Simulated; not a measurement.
**Ga3Mo: a trial structure relaxed**

Where does Ga3Mo go from the start given, BiF3 (D0_3) type (Fm-3m, No. 225)?

Computed with an electronic-structure code (DFT PBE, scalar-relativistic, plane waves, PAW, unless a step's input says otherwise).

1 further run of the same task is left out (it didn't finish).

**1. The structure to begin with**

It takes space group Fm-3m (No. 225, cubic). The conventional cell has a = 6.755 Å, b = 6.755 Å, c = 6.755 Å, α = 90.00°, β = 90.00°, γ = 90.00°. Ga (site symmetry m-3m) is surrounded by 8 Ga at 2.92 Å. Ga (site symmetry -43m) is surrounded by 4 Ga at 2.92 Å and 4 Mo at 2.92 Å. Around Mo (site symmetry m-3m) lie 8 Ga at 2.92 Å.

Coordinates:

```cif
data_structure
_symmetry_space_group_name_H-M 'P 1'
_symmetry_Int_Tables_number 1
_cell_length_a 4.7765
_cell_length_b 4.7765
_cell_length_c 4.7765
_cell_angle_alpha 60.000
_cell_angle_beta 60.000
_cell_angle_gamma 60.000
_cell_volume 77.06
loop_
_atom_site_label
_atom_site_type_symbol
_atom_site_fract_x
_atom_site_fract_y
_atom_site_fract_z
_atom_site_occupancy
Ga1 Ga 0.50000 0.50000 0.50000 1
Ga2 Ga 0.25000 0.25000 0.25000 1
Ga3 Ga 0.75000 0.75000 0.75000 1
Mo1 Mo 0.00000 0.00000 0.00000 1
```

**2. A first look at the start**

input.yaml reads:

```yaml
crystal:
  lattice:
    - [0.0, 3.3774916995, 3.3774916995]
    - [3.3774916995, 0.0, 3.3774916995]
    - [3.3774916995, 3.3774916995, 0.0]
  atoms:
    - { symbol: Ga, position: [0.5, 0.5, 0.5] }
    - { symbol: Ga, position: [0.25, 0.25, 0.25] }
    - { symbol: Ga, position: [0.75, 0.75, 0.75] }
    - { symbol: Mo, position: [0.0, 0.0, 0.0] }
basis:
  ecutwfc: 420
kpoints:
  mp_grid: { grid: [6, 6, 6] }
hamiltonian:
  xc: pbe
scf:
  occupations: { method: gaussian, width: 0.1 }
  lower_state_search: "off"
output:
  forces: true
  stress: true
  eigenvalues: true
```

Started as:

```console
$ dft run input.yaml --threads 1 --pin off --max-ram 2560MiB --backend cpu --events-out ev --progress --plain --runs-dir out
```

The log of the run, cut to the lines that bear on the results:

```text
[...]
SCF converged after 6 iterations
Free energy (F): -16302.958901 eV
[...]
E sigma→0 (E₀):  -16302.950390 eV
Entropy (-TS):   -0.017022 eV (-4.256 meV/atom)
Fermi energy:    11.105144 eV
[...]
--- Forces (eV/Å), atoms counted from 1 ---
  atom   1  Ga     0.00000000    -0.00000000    -0.00000000
  atom   2  Ga     0.00000000    -0.00000000     0.00000000
  atom   3  Ga     0.00000000     0.00000000    -0.00000000
  atom   4  Mo    -0.00000000     0.00000000     0.00000000
[...]
--- Stress (GPa, compression-positive) ---
      -10.815901       0.000000       0.000000
        0.000000     -10.815901      -0.000000
        0.000000      -0.000000     -10.815901
  P = ⅓ Tr σ = -10.8159 GPa (-108.159 kbar)
--- Band table (eV; the first three rows and the last of 16) ---
[...]
```

Wall time 1.7 s (1 thread of Intel Xeon Platinum 8375C at 2.90GHz (Ice Lake), shared host); peak memory 0.4 GiB.

Read-out: pressure -10.8 GPa, largest force 0.00 eV/Å, gap on this mesh none (metal). Stress or forces are large, so a loose relaxation on a coarse mesh comes first.

**3. Coarse relaxation**

input.yaml: that of step 2 with these lines changed.

```diff
@@ -13,3 +13,3 @@
 kpoints:
-  mp_grid: { grid: [6, 6, 6] }
+  mp_grid: { grid: [4, 4, 4] }
 hamiltonian:
@@ -23 +23,6 @@
   eigenvalues: true
+relax:
+  adjacent_minimum: "off"
+  f_tol: 0.04
+  max_steps: 70
+  cell: { stress_tol: 0.4 }
```

Started as:

```console
$ dft run input.yaml --threads 1 --pin off --max-ram 2560MiB --backend cpu --events-out ev --progress --plain --runs-dir out
```

The log of the run:

```text
Warning: RAYON_NUM_THREADS=1 ignored (pool sized by the plan → 1); use --threads N
Engine: dft, x86_64-unknown-linux-gnu
Pseudopotentials: kind: paw
Pseudopotential: Ga, paw, valence charge 13, recommended cutoff 420 eV (normal), Ga.paw
Pseudopotential: Mo, paw, valence charge 14, recommended cutoff 420 eV (normal), Mo.paw
Functional definition: PBE
  parameter kappa = 0.804
  parameter beta = 0.06672455060314922
  exchange = pbe_x(kappa = kappa, mu = beta*pi^2/3)
  correlation = pbe_c(beta = beta)
Crystal: 4 atoms, lattice volume = 77.057 Å³
Basis set: ecut = 420 eV, 1459 PW (Γ), exchange–correlation on 64×64×64 points (8 copies of the dense FFT grid, shifted against one another)
Bands: 32, of which v1, the nominal top of the filled ones, is band 27 counted from 1 (26 counted from 0)
Symmetry: 48 space group operations
Space group: Fm-3m (ITA 225), of the structure as read, at distance tolerance 4.3e-5 Å
k-points: 8 of 64
Non-local potential: Ga, projectors of the file, l = 0: 2, l = 1: 2, l = 2: 3, l = 3: 1
Non-local potential: Mo, projectors of the file, l = 0: 3, l = 1: 2, l = 2: 2, l = 3: 1
PAW form: soft (Blöchl's): semilocal exchange-correlation on the pseudo side does not see the compensation charge
PAW one-centre angular grid: Ga, 590 points (default); XC on 64 Gauss nodes
PAW one-centre angular grid: Mo, 590 points (default); XC on 64 Gauss nodes
Initial density: superposition of atomic densities (neutral atoms: chi_scale 0, normalization atom), corrected by the library's trained network
Initial wavefunctions: pseudopotential atomic-orbital guess
Functional: x = pbe(κ = 0.804, μ = 0.2195149727645171), c = pbe(β = 0.06672455060314922)
SCF iter   1: F=—  HF=-16302.893922 eV  |F-HF|=—  |Δ(HF+E_count)|=         —  Δρ=7.25e-3  dr2=8.10e-2  ethr=1.77e-3  ⟨swp⟩=5.4  Hψ=900  notcnv=0
preconditioner: auto → Kerker (q_TF=auto, 2.563 Å⁻¹)  [metal: Δε(μ)=0.026 eV  Ē_g=12.971 eV  σ=0.100 eV  W_gap=0.14  n_scr=14 (ndim 8)  ℏωp=28.4 eV  f_vac=0.000  D(μ)=6.66/eV (n_scr^D=64)]
SCF iter   2: F=—  HF=-16302.886044 eV  |F-HF|=—  |Δ(HF+E_count)|=   7.88e-3  Δρ=3.65e-3  dr2=2.05e-2  ethr=1.53e-4  ⟨swp⟩=1.0  Hψ=320  notcnv=0
SCF iter   3: F=—  HF=-16302.883277 eV  |F-HF|=—  |Δ(HF+E_count)|=   2.77e-3  Δρ=8.07e-4  dr2=6.79e-4  ethr=3.87e-5  ⟨swp⟩=2.0  Hψ=285  notcnv=0
SCF iter   4: F=—  HF=-16302.883034 eV  |F-HF|=—  |Δ(HF+E_count)|=   2.43e-4  Δρ=3.81e-4  dr2=1.07e-4  ethr=1.28e-6  ⟨swp⟩=2.0  Hψ=425  notcnv=0
SCF iter   5: F=—  HF=-16302.882988 eV  |F-HF|=—  |Δ(HF+E_count)|=   4.54e-5  Δρ=9.66e-5  dr2=1.01e-5  ethr=2.02e-7  ⟨swp⟩=2.0  Hψ=423  notcnv=0
SCF iter   6: F=—  HF=-16302.882987 eV  |F-HF|=—  |Δ(HF+E_count)|=   1.08e-6  Δρ=1.68e-5  dr2=4.35e-7  ethr=1.91e-8  ⟨swp⟩=2.0  Hψ=432  notcnv=0
SCF iter   7: F=-16302.882987 eV  HF=-16302.882987 eV  |F-HF|=3.37e-8  |Δ(HF+E_count)|=   2.40e-8  Δρ=6.92e-6  dr2=1.83e-8  ethr=1.89e-10  ⟨swp⟩=5.9  Hψ=1076  notcnv=0
SCF 1 converged in 7 iterations: F = -16302.882987 eV  dr2 = 1.83e-8
relax step   1: F+E_penalty+E_count = -16302.88298736 eV  Δ(F+E_penalty+E_count) = +0.000e0 eV  max|allowed force component| = 4.395e-17 eV/Å  Δτ_max = 0.0000 Å  P = -11.260 GPa  Ω = 77.057 Å³  (7 SCF iters, dr2 threshold 1.00e-7 eV, accepted)
Crystal: 4 atoms, lattice volume = 66.328 Å³
Basis set: ecut = 420 eV, 1291 PW (Γ), exchange–correlation on 64×64×64 points (8 copies of the dense FFT grid, shifted against one another)
Initial density: handed on by an earlier stage of this run
Initial wavefunctions: those handed on with the density
iter 1 solved again at ethr=7.81e-5 eV; its pass at ethr=3.10e-3 eV (dr2=4.14e-2 eV) is discarded
SCF iter   1: F=—  HF=-16303.405504 eV  |F-HF|=—  |Δ(HF+E_count)|=         —  Δρ=8.21e-3  dr2=4.16e-2  ethr=7.81e-5  ⟨swp⟩=1.1  Hψ=1252  notcnv=0
preconditioner: auto → Kerker (q_TF=auto, 2.628 Å⁻¹)  [metal: Δε(μ)=0.070 eV  Ē_g=13.580 eV  σ=0.100 eV  W_gap=0.36  n_scr=14 (ndim 8)  ℏωp=30.6 eV  f_vac=0.000  D(μ)=6.74/eV (n_scr^D=88)]
SCF iter   2: F=—  HF=-16303.397650 eV  |F-HF|=—  |Δ(HF+E_count)|=   7.85e-3  Δρ=5.51e-3  dr2=1.66e-2  ethr=7.81e-5  ⟨swp⟩=1.4  Hψ=299  notcnv=0
SCF iter   3: F=—  HF=-16303.394946 eV  |F-HF|=—  |Δ(HF+E_count)|=   2.70e-3  Δρ=1.66e-3  dr2=2.61e-3  ethr=3.14e-5  ⟨swp⟩=2.2  Hψ=416  notcnv=0
SCF iter   4: F=—  HF=-16303.393402 eV  |F-HF|=—  |Δ(HF+E_count)|=   1.54e-3  Δρ=4.42e-4  dr2=6.06e-5  ethr=4.93e-6  ⟨swp⟩=2.0  Hψ=428  notcnv=0
SCF iter   5: F=—  HF=-16303.393396 eV  |F-HF|=—  |Δ(HF+E_count)|=   5.91e-6  Δρ=9.24e-5  dr2=6.40e-6  ethr=1.14e-7  ⟨swp⟩=2.0  Hψ=429  notcnv=0
SCF iter   6: F=—  HF=-16303.393395 eV  |F-HF|=—  |Δ(HF+E_count)|=   4.96e-7  Δρ=2.76e-5  dr2=5.65e-7  ethr=1.21e-8  ⟨swp⟩=2.5  Hψ=428  notcnv=0
SCF iter   7: F=-16303.393395 eV  HF=-16303.393395 eV  |F-HF|=2.57e-7  |Δ(HF+E_count)|=   1.71e-8  Δρ=1.61e-5  dr2=8.11e-8  ethr=7.55e-10  ⟨swp⟩=5.2  Hψ=1083  notcnv=0
SCF 2 converged in 7 iterations: F = -16303.393395 eV  dr2 = 8.11e-8
relax step   2: F+E_penalty+E_count = -16303.39339516 eV  Δ(F+E_penalty+E_count) = -5.104e-1 eV  max|allowed force component| = 9.252e-17 eV/Å  Δτ_max = 0.0000 Å  P = -2.771 GPa  Ω = 66.328 Å³  energy of the carried Pulay correction = +3.312e-3 eV  (7 SCF iters, dr2 threshold 4.00e-7 eV, accepted)
Crystal: 4 atoms, lattice volume = 63.449 Å³
Basis set: ecut = 420 eV, 1243 PW (Γ), exchange–correlation on 64×64×64 points (8 copies of the dense FFT grid, shifted against one another)
iter 1 solved again at ethr=1.44e-5 eV; its pass at ethr=3.10e-3 eV (dr2=7.63e-3 eV) is discarded
SCF iter   1: F=—  HF=-16303.411439 eV  |F-HF|=—  |Δ(HF+E_count)|=         —  Δρ=2.97e-3  dr2=7.68e-3  ethr=1.44e-5  ⟨swp⟩=1.1  Hψ=1268  notcnv=0
preconditioner: auto → Kerker (q_TF=auto, 2.648 Å⁻¹)  [metal: Δε(μ)=0.072 eV  Ē_g=13.838 eV  σ=0.100 eV  W_gap=0.35  n_scr=14 (ndim 8)  ℏωp=31.3 eV  f_vac=0.000  D(μ)=5.90/eV (n_scr^D=64)]
SCF iter   2: F=—  HF=-16303.410284 eV  |F-HF|=—  |Δ(HF+E_count)|=   1.16e-3  Δρ=1.75e-3  dr2=2.36e-3  ethr=1.44e-5  ⟨swp⟩=1.0  Hψ=256  notcnv=0
SCF iter   3: F=—  HF=-16303.409859 eV  |F-HF|=—  |Δ(HF+E_count)|=   4.24e-4  Δρ=5.94e-4  dr2=3.20e-4  ethr=4.46e-6  ⟨swp⟩=2.0  Hψ=326  notcnv=0
SCF iter   4: F=—  HF=-16303.409705 eV  |F-HF|=—  |Δ(HF+E_count)|=   1.55e-4  Δρ=2.21e-4  dr2=2.62e-5  ethr=6.05e-7  ⟨swp⟩=2.0  Hψ=419  notcnv=0
SCF iter   5: F=—  HF=-16303.409698 eV  |F-HF|=—  |Δ(HF+E_count)|=   6.90e-6  Δρ=4.15e-5  dr2=9.92e-7  ethr=4.95e-8  ⟨swp⟩=2.0  Hψ=437  notcnv=0
SCF iter   6: F=-16303.409697 eV  HF=-16303.409698 eV  |F-HF|=2.46e-7  |Δ(HF+E_count)|=   3.93e-8  Δρ=1.37e-5  dr2=5.85e-8  ethr=7.55e-10  ⟨swp⟩=5.6  Hψ=1118  notcnv=0
SCF 3 converged in 6 iterations: F = -16303.409697 eV  dr2 = 5.85e-8
relax step   3: F+E_penalty+E_count = -16303.40969745 eV  Δ(F+E_penalty+E_count) = -1.630e-2 eV  max|allowed force component| = 4.163e-17 eV/Å  Δτ_max = 0.0000 Å  P = +1.338 GPa  Ω = 63.449 Å³  energy of the carried Pulay correction = +4.287e-3 eV  (6 SCF iters, dr2 threshold 4.00e-7 eV, accepted)
Crystal: 4 atoms, lattice volume = 64.313 Å³
iter 1 solved again at ethr=1.03e-6 eV; its pass at ethr=3.10e-3 eV (dr2=5.48e-4 eV) is discarded
SCF iter   1: F=—  HF=-16303.412896 eV  |F-HF|=—  |Δ(HF+E_count)|=         —  Δρ=8.01e-4  dr2=5.59e-4  ethr=1.03e-6  ⟨swp⟩=2.0  Hψ=1204  notcnv=0
preconditioner: auto → Kerker (q_TF=auto, 2.642 Å⁻¹)  [metal: Δε(μ)=0.084 eV  Ē_g=13.819 eV  σ=0.100 eV  W_gap=0.41  n_scr=14 (ndim 8)  ℏωp=31.1 eV  f_vac=0.000  D(μ)=6.34/eV (n_scr^D=64)]
SCF iter   2: F=—  HF=-16303.412820 eV  |F-HF|=—  |Δ(HF+E_count)|=   7.57e-5  Δρ=4.90e-4  dr2=1.82e-4  ethr=1.03e-6  ⟨swp⟩=1.0  Hψ=256  notcnv=0
SCF iter   3: F=—  HF=-16303.412779 eV  |F-HF|=—  |Δ(HF+E_count)|=   4.15e-5  Δρ=1.65e-4  dr2=2.54e-5  ethr=3.44e-7  ⟨swp⟩=2.1  Hψ=328  notcnv=0
SCF iter   4: F=—  HF=-16303.412763 eV  |F-HF|=—  |Δ(HF+E_count)|=   1.54e-5  Δρ=6.15e-5  dr2=1.95e-6  ethr=4.80e-8  ⟨swp⟩=2.0  Hψ=413  notcnv=0
iter 5 did not close the SCF: its close was put off for the readings that it lacked (scf_convergence_deferred on its scf_iter line)
SCF iter   5: F=-16303.412763 eV  HF=-16303.412763 eV  |F-HF|=6.08e-8  |Δ(HF+E_count)|=   1.52e-7  Δρ=1.13e-5  dr2=4.79e-8  ethr=3.68e-9  ⟨swp⟩=2.0  Hψ=438  notcnv=0
SCF iter   6: F=-16303.412763 eV  HF=-16303.412763 eV  |F-HF|=6.81e-8  |Δ(HF+E_count)|=  3.46e-10  Δρ=6.03e-6  dr2=1.86e-8  ethr=9.04e-11  ⟨swp⟩=2.4  Hψ=939  notcnv=0
SCF 4 converged in 6 iterations: F = -16303.412763 eV  dr2 = 1.86e-8
relax step   4: F+E_penalty+E_count = -16303.41276308 eV  Δ(F+E_penalty+E_count) = -3.066e-3 eV  max|allowed force component| = 7.373e-17 eV/Å  Δτ_max = 0.0000 Å  P = -0.066 GPa  Ω = 64.313 Å³  energy of the carried Pulay correction = +3.990e-3 eV  (6 SCF iters, dr2 threshold 4.00e-7 eV, accepted)
Initial wavefunctions: pseudopotential atomic-orbital guess (no wavefunctions were taken with the density)
iter 1 solved again at ethr=3.52e-8 eV; its pass at ethr=3.10e-3 eV (dr2=1.86e-5 eV) is discarded
SCF iter   1: F=—  HF=-16303.408579 eV  |F-HF|=—  |Δ(HF+E_count)|=         —  Δρ=2.95e-4  dr2=1.71e-5  ethr=3.52e-8  ⟨swp⟩=3.0  Hψ=1602  notcnv=0
preconditioner: auto → Kerker (q_TF=auto, 2.642 Å⁻¹)  [metal: Δε(μ)=0.082 eV  Ē_g=13.808 eV  σ=0.100 eV  W_gap=0.40  n_scr=14 (ndim 8)  ℏωp=31.1 eV  f_vac=0.000  D(μ)=6.30/eV (n_scr^D=64)]
SCF iter   2: F=—  HF=-16303.408578 eV  |F-HF|=—  |Δ(HF+E_count)|=   6.78e-7  Δρ=2.87e-4  dr2=2.38e-5  ethr=3.23e-8  ⟨swp⟩=2.0  Hψ=389  notcnv=0
SCF iter   3: F=—  HF=-16303.408592 eV  |F-HF|=—  |Δ(HF+E_count)|=   1.40e-5  Δρ=8.07e-5  dr2=1.90e-6  ethr=3.23e-8  ⟨swp⟩=2.0  Hψ=409  notcnv=0
SCF iter   4: F=—  HF=-16303.408582 eV  |F-HF|=—  |Δ(HF+E_count)|=   1.07e-5  Δρ=1.39e-5  dr2=8.69e-8  ethr=3.59e-9  ⟨swp⟩=2.0  Hψ=417  notcnv=0
SCF iter   5: F=—  HF=-16303.408582 eV  |F-HF|=—  |Δ(HF+E_count)|=   2.25e-7  Δρ=3.56e-6  dr2=4.78e-9  ethr=1.64e-10  ⟨swp⟩=2.0  Hψ=437  notcnv=0
SCF iter   6: F=-16303.408582 eV  HF=-16303.408582 eV  |F-HF|=2.66e-9  |Δ(HF+E_count)|=   1.30e-9  Δρ=1.71e-6  dr2=1.13e-9  ethr=4.83e-12  ⟨swp⟩=4.6  Hψ=927  notcnv=0
SCF 5 converged in 6 iterations: F = -16303.408582 eV  dr2 = 1.13e-9
relax step   5: F+E_penalty+E_count = -16303.40858184 eV  Δ(F+E_penalty+E_count) = +4.181e-3 eV  max|allowed force component| = 3.759e-17 eV/Å  Δτ_max = 0.0000 Å  P = -0.070 GPa  Ω = 64.313 Å³  stress off target by 6.97e-2 GPa  SCF on the basis re-selected at this cell (its energy is not comparable with the rows above)  (6 SCF iters)
basis re-selected at this cell: Δ(F+E_penalty+E_count) = +4.181e-3 eV, ΔP = -0.004 GPa vs the last step (what re-selecting the basis moved, of the pressure what is left beyond the Pulay correction that the steps carried, after the strain that the cell walked since its last selection, with what the two solves' SCF thresholds leave and, on support functions, any second-order correction that the steps lacked; it is no measure of the basis error at this ecutwfc). This SCF's stress stands 6.97e-2 GPa from its target on what of the cell is left free (relax.cell.stress_tol is 4.00e-1 GPa) and its largest allowed force component is 3.76e-17 eV/Å (relax.f_tol is 4.00e-2 eV/Å): within both
SCF converged after 6 iterations
Free energy (F): -16303.408582 eV
Harris-Foulkes:  -16303.408582 eV  (|F-HF|=2.66e-9)
Internal energy: -16303.377088 eV  (E = F + TS)
E sigma→0 (E₀):  -16303.392835 eV
Entropy (-TS):   -0.031494 eV (-7.873 meV/atom)
Fermi energy:    14.356723 eV
--- Per-component energies (eV) ---
  E_band       = -89.455790
  E_kinetic    = 790.517829
  E_local      = -5810.657443  (includes V_loc(G=0)·N_el)
  E_nonlocal   = 1418.429655
  E_hartree    = 2645.868109
  E_xc         = -391.008048
  E_vxc        = -403.346008  (∫ρ·V_xc dr)
  E_paw        = -9167.103337  (= ΣΔE_a)
  E_vpaw       = -1376.137213  (= ΣTr[D̂ρ^β])
  E_aug_tail   = -0.000270  (compensation charges beyond the density's cutoff)
  E_ewald      = -5789.423584
  E_smearing   = -0.031494  (= −TS)
  E_closure    = 0.000000  (closes the sum)
  Σ components = -16303.408582   (vs F -16303.408582, Δ=0.00e0)
--- Forces (eV/Å), atoms counted from 1 ---
  atom   1  Ga     0.00000000    -0.00000000     0.00000000
  atom   2  Ga    -0.00000000    -0.00000000     0.00000000
  atom   3  Ga    -0.00000000    -0.00000000    -0.00000000
  atom   4  Mo     0.00000000     0.00000000    -0.00000000
  max |Σ_I F_I| component: 7.40e-17 eV/Å
--- Stress (GPa, compression-positive) ---
       -0.069705       0.000000      -0.000000
        0.000000      -0.069705       0.000000
        0.000000       0.000000      -0.069705
  P = ⅓ Tr σ = -0.0697 GPa (-0.697 kbar)
--- Band table (eV; the first three rows and the last of 8) ---
  k-point 0: bands = ["-46.2157", "-20.3660", "-20.3660", "-20.3660", "-1.3159", "-1.3159", "-1.3140", "-1.3140", "-1.3140", "-0.8872", "-0.8872", "-0.8872", "-0.8529", "-0.8529", "-0.7376", "-0.7376", "-0.7376", "-0.6761", "-0.6761", "2.5501", "11.0538", "11.0538", "11.0538", "12.1946", "13.5071", "13.5071", "14.5025", "14.5025", "14.5025", "14.5662", "18.6043", "18.6043"]
  k-point 1: bands = ["-46.2155", "-20.3717", "-20.3668", "-20.3668", "-1.3233", "-1.3233", "-1.3212", "-1.2906", "-1.2906", "-0.8725", "-0.8725", "-0.8614", "-0.8352", "-0.8352", "-0.7715", "-0.7490", "-0.7490", "-0.7032", "-0.7032", "3.2935", "8.4112", "11.0260", "11.0260", "12.1185", "12.7732", "12.7732", "14.7708", "15.3855", "16.2258", "16.2258", "16.8073", "16.8073"]
  k-point 2: bands = ["-46.2153", "-20.3774", "-20.3676", "-20.3676", "-1.3322", "-1.3322", "-1.3177", "-1.2657", "-1.2657", "-0.8433", "-0.8433", "-0.8340", "-0.8222", "-0.8035", "-0.8035", "-0.7791", "-0.7791", "-0.7396", "-0.7396", "5.1540", "5.6830", "10.7230", "10.7230", "11.8350", "13.0599", "13.6627", "13.6627", "14.6045", "14.6045", "17.6927", "17.6927", "18.3147"]
  k-point 7: bands = ["-46.2152", "-20.3736", "-20.3736", "-20.3701", "-1.3324", "-1.3324", "-1.3323", "-1.2778", "-1.2499", "-0.8868", "-0.8608", "-0.8608", "-0.8417", "-0.8010", "-0.7766", "-0.7766", "-0.7357", "-0.7357", "-0.7122", "6.4755", "6.9714", "6.9714", "9.1577", "12.6631", "12.6631", "13.6638", "13.7905", "14.9268", "16.5314", "17.6463", "17.6463", "19.0312"]
--- Relaxed structure (4 steps of the walk, 4 accepted, 1 SCFs on fresh bases) ---
  F+E_penalty+E_count = -16303.40858184 eV   max|allowed force component| = 3.759e-17 eV/Å   (the final SCF, on the basis selected at the relaxed cell)
  cell:  # Å, volume = 64.3130 Å³
    - [6.241830733446444e-34, 3.1799700820214207, 3.1799700820214207]
    - [3.1799700820214207, 2.038148820008889e-34, 3.1799700820214207]
    - [3.1799700820214207, 3.1799700820214207, -7.1335208460538254e-34]
  atoms:
    - { symbol: Ga, position: [0.5, 0.5, 0.5] }
    - { symbol: Ga, position: [0.25, 0.25, 0.25] }
    - { symbol: Ga, position: [0.7500000000000001, 0.7500000000000001, 0.7500000000000001] }
    - { symbol: Mo, position: [5.962117359301694e-35, -3.185240780996795e-35, -6.556101654126271e-35] }
```

Run time: 5.5 s. Hardware: 1 thread of Intel Xeon Platinum 8375C at 2.90GHz (Ice Lake), shared host; peak memory 0.4 GiB.

Relaxation path:

```
step  E - E(step 1) (eV/cell)  largest force component (eV/Å)  pressure (GPa)  volume (Å³)
   1                   0.0000                          0.0000          -11.26        77.06
   2                  -0.5104                          0.0000           -2.77        66.33
   3                  -0.5267                          0.0000            1.34        63.45
   4                  -0.5298                          0.0000           -0.07        64.31
   5                  -0.5256                          0.0000           -0.07        64.31
```

Step 1 is the start. Step 5 repeats the geometry before it on a plane-wave basis chosen anew for that cell, so its energy need not be comparable with the rows above.

Lengths and angles in the start's conventional setting:

|  | before | after | change |
| --- | --- | --- | --- |
| a (Å) | 6.755 | 6.360 | -5.8 % |
| b (Å) | 6.755 | 6.360 | -5.8 % |
| c (Å) | 6.755 | 6.360 | -5.8 % |
| volume (Å³/atom) | 19.26 | 16.08 | -16.5 % |
| shortest distance (Å) | 2.925 | 2.754 | -5.8 % |
| space group (0.01 Å) | Fm-3m | Fm-3m | same |

The run keeps the 48 symmetry operations of the start, so it could not have lowered the symmetry.

[end of part 1 of 4]
